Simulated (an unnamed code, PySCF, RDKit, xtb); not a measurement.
**Which structure has the formula C3H3Na?**

Given the formula C3H3Na and nothing else, which arrangement of the atoms is the most stable in the gas at 400 K, and what are its properties?

Plan: many cheap relaxations first (GFN2-xTB), then density-functional screening, relaxation at B3LYP/6-31G*, vibrations and a final energy. The numbers are computed, not measured.

4 further runs of the same task are left out: 4 set aside as unsound or not needed.

## 1. Drawing up candidates

All bonding patterns within simple valence rules are listed by program: one Lewis structure each, at most two rings and one unusual centre or charged pair. O–O, O–halogen and N–halogen bonds and N–N–N chains are not drawn. That gives 25 candidates.

c024 [CH]/C=[CH]\[Na] (triplet); c079 [CH]/C=[CH]\[Na]; c109 [Na][CH]1[C]C1 (triplet); c128 [C+]1=C[CH2][Na-]1; c202 C[C]1=[C+][Na-]1; c207 C1=[CH][Na-][CH+]1; c240 [CH]/C=[CH]/[Na]; c242 CC#[C][Na]; c295 C=[C]1[CH+][Na-]1; c334 [C]=[C](C)[Na] (triplet); c349 [CH]/C=[CH]/[Na] (triplet); c388 [Na][CH]1C=C1; c441 C1[C+]2[Na-][C@H]12; c494 C#[C][Na-][CH2+]; c547 [CH][C](=C)[Na]; c556 [C]=[C](C)[Na]; c575 C=C[C][Na] (triplet); c651 C=C=[CH][Na]; c672 C#C[CH2][Na]; c815 [C]=C[CH2][Na]; c837 [C]=C[CH2][Na] (triplet); c883 C=C[C][Na]; c923 [Na][C]1=CC1; c965 [Na][CH]1[C]C1; c996 [CH][C](=C)[Na] (triplet).

Candidates are built by distance geometry, with a force field where one applies, in up to four conformers (letters a to d). 6 starts with atoms placed at random are added, to find patterns that the rules miss.

## 2. Search with GFN2-xTB

All 31 starts are relaxed the same way. One of them, c041 (atoms placed at random), in full:

The input, start.xyz:

```xyz
7
c041
C     -1.868110     0.501600    -0.701680
C      0.977490     1.379700     0.300300
C     -0.485320     2.223180     0.043310
Na     0.489160    -0.905500     0.125160
H      0.472290     0.701690    -1.544730
H      1.405260     0.006200    -1.143170
H      1.419270     0.484630     0.772390
```

The run is started by

```sh
$ xtb start.xyz --gfn 2 --opt
```

Standard output, cut to the lines that bear on the results:

```text
* xtb version 6.7.1
[...]
          :  # basis functions                  19          :
[...]
          :  # electrons                        16          :
[...]
          :  Hamiltonian                  GFN2-xTB          :
[...]
          :  net charge                          0          :
          :  unpaired electrons                  0          :
[...]
   *** convergence criteria satisfied after 42 iterations ***
[...]
   *** GEOMETRY OPTIMIZATION CONVERGED AFTER 49 ITERATIONS ***
[...]
   *** convergence criteria satisfied after 3 iterations ***
[...]
         ::                     SUMMARY                     ::
         :::::::::::::::::::::::::::::::::::::::::::::::::::::
         :: total energy              -8.068966209491 Eh    ::
         :: gradient norm              0.000152252425 Eh/a0 ::
         :: HOMO-LUMO gap              2.593796577122 eV    ::
         ::.................................................::
         :: SCC energy                -8.250498968219 Eh    ::
         :: -> isotropic ES            0.042097372735 Eh    ::
         :: -> anisotropic ES          0.007992408475 Eh    ::
         :: -> anisotropic XC          0.006524963156 Eh    ::
         :: -> dispersion             -0.002662834079 Eh    ::
         :: repulsion energy           0.181532758728 Eh    ::
         :: add. restraining           0.000000000000 Eh    ::
         :: total charge               0.000000000000 e     ::
         :::::::::::::::::::::::::::::::::::::::::::::::::::::
[...]
         8        2.0000           -0.3139535              -8.5431 (HOMO)
         9                         -0.2186332              -5.9493 (LUMO)
[...]
     #   Z          covCN         q      C6AA      α(0)
     1   6 C        1.739    -0.347    42.356    10.528
     2   6 C        3.752    -0.077    22.024     6.692
     3   6 C        1.983    -0.080    33.229     9.309
     4  11 Na       0.781     0.457    85.115    30.826
     5   1 H        0.924     0.015     2.805     2.619
     6   1 H        0.924     0.015     2.806     2.620
     7   1 H        0.924     0.015     2.806     2.620
[...]
     #   Z sym  total        # sym  WBO       # sym  WBO       # sym  WBO
 ---------------------------------------------------------------------------
     1   6 C    3.704 --     3 C    2.865     4 Na   0.751
     2   6 C    3.995 --     3 C    1.025     6 H    0.974     7 H    0.974
                             5 H    0.974
     3   6 C    3.962 --     1 C    2.865     2 C    1.025
     4  11 Na   0.850 --     1 C    0.751
     5   1 H    0.999 --     2 C    0.974
     6   1 H    0.999 --     2 C    0.974
     7   1 H    0.999 --     2 C    0.974
 ---------------------------------------------------------------------------
[...]
molecular dipole:
                 x           y           z       tot (Debye)
 q only:       -1.844      -1.059      -0.441
   full:       -2.132      -1.226      -0.512       6.385
molecular quadrupole (traceless):
[...]
          | TOTAL ENERGY               -8.068966209491 Eh   |
          | GRADIENT NORM               0.000152252425 Eh/α |
          | HOMO-LUMO GAP               2.593796577122 eV   |
           -------------------------------------------------
[...]
```

## 3. Distinct minima at GFN2-xTB

30 of the 31 relaxations converged; 14 ended on a minimum already found. 16 distinct structures remain:

```tsv
label	start	SMILES after	spin	energy (kcal/mol)	note
c041	random and drawn	CC#[C][Na]	singlet	0.0	
c651a	drawn	C=C=[CH][Na]	singlet	12.0	
c672a	drawn and random	[CH][C][CH2][Na] ‡	singlet	13.7	
c958	random and drawn	[Na][C]1=CC1	singlet	23.4	
c388a	drawn	[Na][CH]1C=C1	singlet	44.9	
c207a	drawn	[CH]1[CH][Na][CH]1 ‡	singlet	54.9	
c996a	drawn	[CH][C][CH2].[Na] ‡	triplet	60.1	fell apart
c815a	drawn	[C]1[CH]2[CH2][Na]12 ‡	singlet	62.8	bonds changed
c575a	drawn	C=C[C][Na]	triplet	69.2	
c240a	drawn	[CH][C]1[H][Na][CH]1 ‡	singlet	78.2	bonds changed
c024a	drawn	[CH]1[CH][Na][CH]1 ‡	triplet	80.4	bonds changed
c334a	drawn	[C]=[C](C)[Na]	triplet	87.7	
c109a	drawn	[Na][CH]1[C][CH2]1 ‡	triplet	91.3	
c349a	drawn	[CH]/C=[CH]/[Na]	triplet	94.4	
c099	random	[C]1[C]2[CH][Na]12.[H][H] ‡	singlet	98.8	fell apart
c494a	drawn	[CH][C][Na][CH2] ‡	singlet	108.9
```

‡ marks the bonded skeleton alone, with all bonds drawn single: no Lewis structure was assigned that passes a check against the bond lengths.

GFN2-xTB has no spin polarisation, so it can't rank spin states and is rough for open shells.

## 4. Single points on the low minima

A choice of the minima (the low ones first, few conformers of a pattern, up to a cap) and the lowest that fell apart get a single point at r2SCAN-D4/def2-SVP on the tight-binding geometry, and one at HF/STO-3G for comparison. The lowest singlets are also tried as triplets at the same geometry (label ending in t). The first, c041:

The input, input.yaml:

```yaml
crystal:
  periodic: [false, false, false]
  atoms:
    - {symbol: C, position_ang: [-0.976521, -0.129525, -0.619719]}
    - {symbol: C, position_ang: [1.294512, 1.172618, -0.080927]}
    - {symbol: C, position_ang: [0.051113, 0.457932, -0.375637]}
    - {symbol: Na, position_ang: [-2.812594, -1.185213, -1.059548]}
    - {symbol: H, position_ang: [1.261339, 2.181217, -0.497262]}
    - {symbol: H, position_ang: [2.148112, 0.646884, -0.513282]}
    - {symbol: H, position_ang: [1.444079, 1.247586, 0.997955]}
basis:
  gaussian:
    orbitals: def2-SVP
hamiltonian:
  xc: {name: r2SCAN}
  dispersion: d4
scf:
  lower_state_search: off
```

The run is started by

```sh
$ dft run input.yaml --threads 1 --pin off --max-ram 2610MiB --events-out events.jsonl --progress --plain --runs-dir runs
```

Standard output, cut to the lines that bear on the results:

```text
Warning: RAYON_NUM_THREADS=1 ignored (pool sized by the plan → 1); use --threads N
Functional definition: r2SCAN
  name "r2SCAN"
[...]
823 factors; their error is unknown
[...]
mean field -7567.17036359 eV, -278.0883816496 hartree, gradient 3.5e-6 eV, S^2 0.000000; 0 other end points of the search recorded, 0 dependent functions left out
reference -7567.17037817 eV, -278.0883821854 hartree; 16, 16 occupied and 56, 56 virtual orbitals, 823 factors
Total energy: -7567.19616127 eV, -278.0893296969 hartree
Checks for a lower state left out: stability, starts, cluster_reference, orbital_swaps, neighbouring_geometries, increment
```

Run time: 1.3 s. Hardware: 1 thread of Intel Xeon Platinum 8488C (Sapphire Rapids), shared host.

Relative energies in kcal/mol, each column from its lowest structure that stays in one piece:

```tsv
label	SMILES	spin	GFN2-xTB	HF/STO-3G	r2SCAN-D4/def2-SVP
c041	CC#[C][Na]	singlet	0.0	0.0	0.0
c651a	C=C=[CH][Na]	singlet	12.0	27.3	3.8
c672a	[CH][C][CH2][Na] ‡	singlet	13.7	25.4	10.9
c958	[Na][C]1=CC1	singlet	23.4	30.5	25.1
c996a	[CH][C][CH2].[Na] ‡	triplet	60.1	117.9	45.9
c651at	C=C=[CH][Na]	triplet	–	–	56.0
c672at	[CH][C][CH2][Na] ‡	triplet	–	–	56.9
c041t	CC#[C][Na]	triplet	–	–	92.9
```

‡ marks the bonded skeleton alone, with all bonds drawn single: no Lewis structure was assigned that passes a check against the bond lengths.

## 5. Relaxing the best candidates

3 candidates are relaxed at B3LYP/6-31G* (chosen among the lowest in one piece). The first, c041:

input.yaml, as its differences from that of step 4:

```diff
@@ -12,7 +12,8 @@
   gaussian:
-    orbitals: def2-SVP
+    orbitals: 6-31G_st_-spherical.json
 hamiltonian:
-  xc: {name: r2SCAN}
-  dispersion: d4
+  xc: {name: B3LYP}
 scf:
   lower_state_search: off
+relax:
+  f_tol: 0.003
```

The basis set 6-31G* is read from a file made from the Basis Set Exchange's data (not shown).

The run is started by

```sh
$ dft run input.yaml --threads 1 --pin off --max-ram 2610MiB --events-out events.jsonl --progress --plain --runs-dir runs
```

Standard output, cut to the lines that bear on the results:

```text
Warning: RAYON_NUM_THREADS=1 ignored (pool sized by the plan → 1); use --threads N
[...]
Functional definition: B3LYP
  name "B3LYP"
[...]
750 factors; integrals over basis functions are off by at most 4.0e-4 eV
[...]
mean field -7574.00670739 eV, -278.3396126505 hartree, gradient 8.7e-6 eV, S^2 0.000000; 0 other end points of the search recorded, 0 dependent functions left out
[...]
reference -7574.00694749 eV, -278.3396214741 hartree; 16, 16 occupied and 50, 50 virtual orbitals, 750 factors
relax step   1: F+E_penalty+E_count = -7574.00670739 eV  Δ(F+E_penalty+E_count) = +0.000e0 eV  max|allowed force component| = 1.715e0 eV/Å  Δτ_max = 0.0000 Å  (13 SCF iters, accepted)
[...]
relax step   4: F+E_penalty+E_count = -7574.04374703 eV  Δ(F+E_penalty+E_count) = -6.436e-5 eV  max|allowed force component| = 1.365e-2 eV/Å  Δτ_max = 0.0011 Å  (12 SCF iters, accepted)
[...]
relax step   5: F+E_penalty+E_count = -7574.04375284 eV  Δ(F+E_penalty+E_count) = -5.812e-6 eV  max|allowed force component| = 1.891e-3 eV/Å  Δτ_max = 0.0005 Å  (9 SCF iters, accepted)
Total energy: -7574.04399277 eV, -278.3409828628 hartree
Atom 0 at    -0.996788    -0.141560    -0.625185 Å, force     0.001043    -0.001209     0.000082 eV/Å
Atom 1 at     1.292998     1.171926    -0.081191 Å, force     0.000824    -0.000556     0.000344 eV/Å
Atom 2 at     0.048925     0.457671    -0.376702 Å, force    -0.001351     0.001891    -0.000571 eV/Å
Atom 3 at    -2.857640    -1.211519    -1.069615 Å, force     0.000275     0.000329     0.000251 eV/Å
Atom 4 at     1.286336     2.192254    -0.489904 Å, force    -0.000031    -0.000476     0.000206 eV/Å
Atom 5 at     2.168988     0.661897    -0.506252 Å, force    -0.000516     0.000129     0.000146 eV/Å
Atom 6 at     1.467222     1.260831     1.000429 Å, force    -0.000244    -0.000108    -0.000457 eV/Å
Dipole moment:    -1.136062    -0.653316    -0.271622 e Å
Checks for a lower state left out: stability, starts, cluster_reference, orbital_swaps, neighbouring_geometries, increment
```

Run time: 7.5 s. Hardware: 1 thread of Intel Xeon Platinum 8488C (Sapphire Rapids), shared host.

Energy change by step (eV): 0.0000, -0.0360, -0.0370, -0.0370, -0.0370.

After the run. Bond lengths: C1–C3 1.231 Å, C2–C3 1.465 Å, C1–Na4 2.192 Å, C2–H5 1.099 Å, C2–H6 1.099 Å, C2–H7 1.099 Å. Angles: C1–C3–C2 180.0°, C3–C1–Na4 179.9°, C3–C2–H5 111.9°, C3–C2–H6 111.9°, C3–C2–H7 111.9°, H5–C2–H6 107.0°, H5–C2–H7 107.0°, H6–C2–H7 107.0°.

## 6. The relaxed candidates

```tsv
label	spin	r2SCAN-D4/def2-SVP (kcal/mol)	B3LYP/6-31G*, relaxed (kcal/mol)	time	note
c041	singlet	0.0	0.0	7.5 s	
c672a	singlet	10.9	3.5	31 s	same minimum as c651a
c651a	singlet	3.8	3.5	30 s	rearranged to [CH]1[C]2[CH2][Na]12 ‡
```

‡ marks the bonded skeleton alone, with all bonds drawn single: no Lewis structure was assigned that passes a check against the bond lengths.

c041: Bond lengths: C1–C3 1.231 Å, C2–C3 1.465 Å, C1–Na4 2.192 Å, C2–H5 1.099 Å, C2–H6 1.099 Å, C2–H7 1.099 Å. Angles: C1–C3–C2 180.0°, C3–C1–Na4 179.9°, C3–C2–H5 111.9°, C3–C2–H6 111.9°, C3–C2–H7 111.9°, H5–C2–H6 107.0°, H5–C2–H7 107.0°, H6–C2–H7 107.0°.

c672a: Bond lengths: C1–C2 1.285 Å, C2–C3 1.354 Å, C1–Na4 2.335 Å, C2–Na4 2.343 Å, C1–H5 1.086 Å, C3–H6 1.089 Å, C3–H7 1.089 Å. Angles: C1–C2–C3 165.3°, C1–C2–Na4 73.7°, C3–C2–Na4 91.6°, C2–C1–Na4 74.4°, C1–Na4–C2 31.9°, C2–C1–H5 125.5°, Na4–C1–H5 160.1°, C2–C3–H6 120.7°, C2–C3–H7 120.7°, H6–C3–H7 115.7°.

c651a: Bond lengths: C1–C2 1.354 Å, C2–C3 1.285 Å, C2–Na4 2.344 Å, C3–Na4 2.335 Å, C1–H5 1.089 Å, C1–H6 1.089 Å, C3–H7 1.086 Å. Angles: C1–C2–C3 165.3°, C1–C2–Na4 91.6°, C3–C2–Na4 73.7°, C2–C3–Na4 74.4°, C2–Na4–C3 31.9°, C2–C1–H5 120.7°, C2–C1–H6 120.6°, C2–C3–H7 125.5°, Na4–C3–H7 160.1°, H5–C1–H6 115.7°.

## 7. Vibrations and thermal terms

The lowest few in one piece go on as finalists. Harmonic vibrations at B3LYP/6-31G* test each finalist and give the zero-point energy and the thermal terms. The first, c041:

The input, input.yaml:

```yaml
crystal:
  periodic: [false, false, false]
  atoms:
    - {symbol: C, position_ang: [-0.996788, -0.141560, -0.625185]}
    - {symbol: C, position_ang: [1.292998, 1.171926, -0.081191]}
    - {symbol: C, position_ang: [0.048925, 0.457671, -0.376702]}
    - {symbol: Na, position_ang: [-2.857640, -1.211519, -1.069615]}
    - {symbol: H, position_ang: [1.286336, 2.192254, -0.489904]}
    - {symbol: H, position_ang: [2.168988, 0.661897, -0.506252]}
    - {symbol: H, position_ang: [1.467222, 1.260831, 1.000429]}
basis:
  gaussian: {orbitals: 6-31G_st_-spherical.json}
hamiltonian: {xc: {name: B3LYP}}
scf: {lower_state_search: "off"}
phonons: {}
```

The basis set 6-31G* is read from a file made from the Basis Set Exchange's data (not shown).

The run is started by

```sh
$ dft run input.yaml --threads 1 --pin off --max-ram 2610MiB --events-out events.jsonl --progress --plain --runs-dir runs
```

Standard output, cut to the lines that bear on the results:

```text
Warning: RAYON_NUM_THREADS=1 ignored (pool sized by the plan → 1); use --threads N
[... 2 set-up lines as earlier in the session ...]
[...]
750 factors; integrals over basis functions are off by at most 4.1e-4 eV
[...]
mean field -7574.04375284 eV, -278.3409740457 hartree, gradient 2.4e-6 eV, S^2 0.000000; 0 other end points of the search recorded, 0 dependent functions left out
[...]
reference -7574.04399277 eV, -278.3409828629 hartree; 16, 16 occupied and 50, 50 virtual orbitals, 750 factors
[...]
750 factors; integrals over basis functions are off by at most 4.1e-4 eV
mean field -7574.04352720 eV, -278.3409657535 hartree, gradient 1.6e-6 eV, S^2 0.000000; 0 other end points of the search recorded, 0 dependent functions left out
[...]
reference -7574.04376719 eV, -278.3409745731 hartree; 16, 16 occupied and 50, 50 virtual orbitals, 750 factors
[...]
750 factors; integrals over basis functions are off by at most 4.1e-4 eV
[...]
Total energy: -7574.04399277 eV, -278.3409828629 hartree
Atom 0 at    -0.996788    -0.141560    -0.625185 Å, force     0.001000    -0.001232     0.000072 eV/Å
Atom 1 at     1.292998     1.171926    -0.081191 Å, force     0.000793    -0.000534     0.000327 eV/Å
Atom 2 at     0.048925     0.457671    -0.376702 Å, force    -0.001296     0.001915    -0.000559 eV/Å
Atom 3 at    -2.857640    -1.211519    -1.069615 Å, force     0.000277     0.000330     0.000251 eV/Å
Atom 4 at     1.286336     2.192254    -0.489904 Å, force    -0.000030    -0.000488     0.000212 eV/Å
Atom 5 at     2.168988     0.661897    -0.506252 Å, force    -0.000503     0.000118     0.000142 eV/Å
Atom 6 at     1.467222     1.260831     1.000429 Å, force    -0.000240    -0.000109    -0.000445 eV/Å
Dipole moment:    -1.136062    -0.653317    -0.271622 e Å
Vibrations: 81.58 81.62 356.79 356.87 357.59 976.06 1068.05 1068.11 1441.65 1513.01 1513.03 2183.41 3011.86 3061.80 3061.86 cm⁻¹, zero-point energy 1.248105 eV
Checks for a lower state left out: stability, starts, cluster_reference, orbital_swaps, neighbouring_geometries, increment
```

It took 55 s on 1 thread of Intel Xeon Platinum 8488C (Sapphire Rapids), shared host.

## 8. Zero-point energy and free-energy terms

At 400 K and 1 atm, ideal gas, rigid rotor and harmonic oscillator:

```tsv
label	SMILES	spin	point group	lowest mode (cm⁻¹)	zero-point (kcal/mol)	G − E (kcal/mol)
c041	CC#[C][Na]	singlet	C3v	82	28.8	4.1
c651a	[CH]1[C]2[CH2][Na]12 ‡	singlet	Cs	132	27.7	2.9
```

‡ marks the bonded skeleton alone, with all bonds drawn single: no Lewis structure was assigned that passes a check against the bond lengths.

## 9. Last filter: a higher level

Each finalist gets a single point at CCSD(T)/def2-TZVP.

c041, CCSD(T)/def2-TZVP:

input.yaml, as its differences from that of step 7:

```diff
@@ -11,5 +11,3 @@
 basis:
-  gaussian: {orbitals: 6-31G_st_-spherical.json}
-hamiltonian: {xc: {name: B3LYP}}
-scf: {lower_state_search: "off"}
-phonons: {}
+  gaussian: {orbitals: def2-TZVP}
+correlation: {method: ccsd_t, frozen_orbitals: {H: 0, Na: 1, C: 1}}
```

The run is started by

```sh
$ dft run input.yaml --threads 1 --pin off --max-ram 2610MiB --events-out events.jsonl --progress --plain --runs-dir runs
```

Standard output, cut to the lines that bear on the results:

```text
Warning: RAYON_NUM_THREADS=1 ignored (pool sized by the plan → 1); use --threads N
Functional definition: HF
  name "HF"
[...]
1023 factors; integrals over basis functions are off by at most 1.2e-3 eV
[...]
mean field -7542.36514525 eV, -277.1768066890 hartree, gradient 1.7e-6 eV, S^2 0.000000; 0 other end points of the search recorded, 0 dependent functions left out
4 core orbitals not correlated: weight in the atoms' cores, before any rotation towards them, 1.000 or more for the frozen orbitals, at most 0.000 for the correlated occupied ones
reference -7542.36514525 eV, -277.1768066890 hartree; 12, 12 occupied and 127, 127 virtual orbitals, 1023 factors
second order -17.50278156 eV of doubles, -0.00000000 eV of singles
cycle   1  -17.61652302 eV  change   -1.1e-1 eV  update   9.6e-2
[...]
cycle  11  -18.14753091 eV  change    1.1e-5 eV  update   5.0e-6
perturbative correction -0.75248776 eV, -0.0276534151 hartree
Total energy: -7561.26516392 eV, -277.8713695643 hartree
```

Wall time 26 s (1 thread of Intel Xeon Platinum 8488C (Sapphire Rapids), shared host); peak memory 1 GiB.

## 10. c651a at CCSD(T)/def2-TZVP

The input, input.yaml:

```yaml
crystal:
  periodic: [false, false, false]
  atoms:
    - {symbol: C, position_ang: [-1.148657, -0.472695, -0.018817]}
    - {symbol: C, position_ang: [-0.718338, 0.349977, 0.967254]}
    - {symbol: C, position_ang: [-0.342844, 0.859822, 2.085678]}
    - {symbol: Na, position_ang: [-0.848214, -1.372206, 2.551483]}
    - {symbol: H, position_ang: [-2.186841, -0.450822, -0.348334]}
    - {symbol: H, position_ang: [-0.441472, -0.922914, -0.714652]}
    - {symbol: H, position_ang: [-0.031567, 1.888997, 2.236340]}
basis:
  gaussian:
    orbitals: def2-TZVP
correlation:
  method: ccsd_t
  frozen_orbitals: {H: 0, Na: 1, C: 1}
```

The run is started by

```sh
$ dft run input.yaml --threads 1 --pin off --max-ram 2610MiB --events-out events.jsonl --progress --plain --runs-dir runs
```

Standard output, cut to the lines that bear on the results:

```text
Warning: RAYON_NUM_THREADS=1 ignored (pool sized by the plan → 1); use --threads N
[... 2 set-up lines as earlier in the session ...]
[...]
1024 factors; integrals over basis functions are off by at most 1.1e-3 eV
[...]
mean field -7541.95525790 eV, -277.1617436071 hartree, gradient 3.8e-6 eV, S^2 0.000000; 0 other end points of the search recorded, 0 dependent functions left out
4 core orbitals not correlated: weight in the atoms' cores, before any rotation towards them, 1.000 or more for the frozen orbitals, at most 0.000 for the correlated occupied ones
reference -7541.95525790 eV, -277.1617436071 hartree; 12, 12 occupied and 127, 127 virtual orbitals, 1024 factors
second order -17.58436060 eV of doubles, -0.00000000 eV of singles
cycle   1  -17.70395930 eV  change   -1.2e-1 eV  update   1.0e-1
[...]
cycle  12  -18.22540012 eV  change   -1.1e-5 eV  update   1.0e-5
perturbative correction -0.79067669 eV, -0.0290568325 hartree
Total energy: -7560.97133471 eV, -277.8605715402 hartree
```

Wall time 27 s (1 thread of Intel Xeon Platinum 8488C (Sapphire Rapids), shared host); peak memory 1 GiB.

## 11. Putting it together

Energies in kcal/mol from c041; G adds the thermal terms to the CCSD(T)/def2-TZVP energy.

```tsv
label	SMILES	spin	B3LYP/6-31G*	HF/def2-TZVP	MP2/def2-TZVP	CCSD(T)/def2-TZVP	G	share at equilibrium	T1
c041	CC#[C][Na]	singlet	0.0	0.0	0.0	0.0	0.0	99.9 %	0.013
c651a	[CH]1[C]2[CH2][Na]12 ‡	singlet	3.5	9.5	7.6	6.8	5.6	0.1 %	0.015
```

‡ marks the bonded skeleton alone, with all bonds drawn single: no Lewis structure was assigned that passes a check against the bond lengths.

Lowest found: c041, `CC#[C][Na]`, a singlet of point group C3v. Bond lengths: C1–C3 1.231 Å, C2–C3 1.465 Å, C1–Na4 2.192 Å, C2–H5 1.099 Å, C2–H6 1.099 Å, C2–H7 1.099 Å. Angles: C1–C3–C2 180.0°, C3–C1–Na4 179.9°, C3–C2–H5 111.9°, C3–C2–H6 111.9°, C3–C2–H7 111.9°, H5–C2–H6 107.0°, H5–C2–H7 107.0°, H6–C2–H7 107.0°.

```xyz
7

C    -0.9968   -0.1416   -0.6252
C     1.2930    1.1719   -0.0812
C     0.0489    0.4577   -0.3767
Na   -2.8576   -1.2115   -1.0696
H     1.2863    2.1923   -0.4899
H     2.1690    0.6619   -0.5063
H     1.4672    1.2608    1.0004
```

(Part 1 of 2 ends here.)
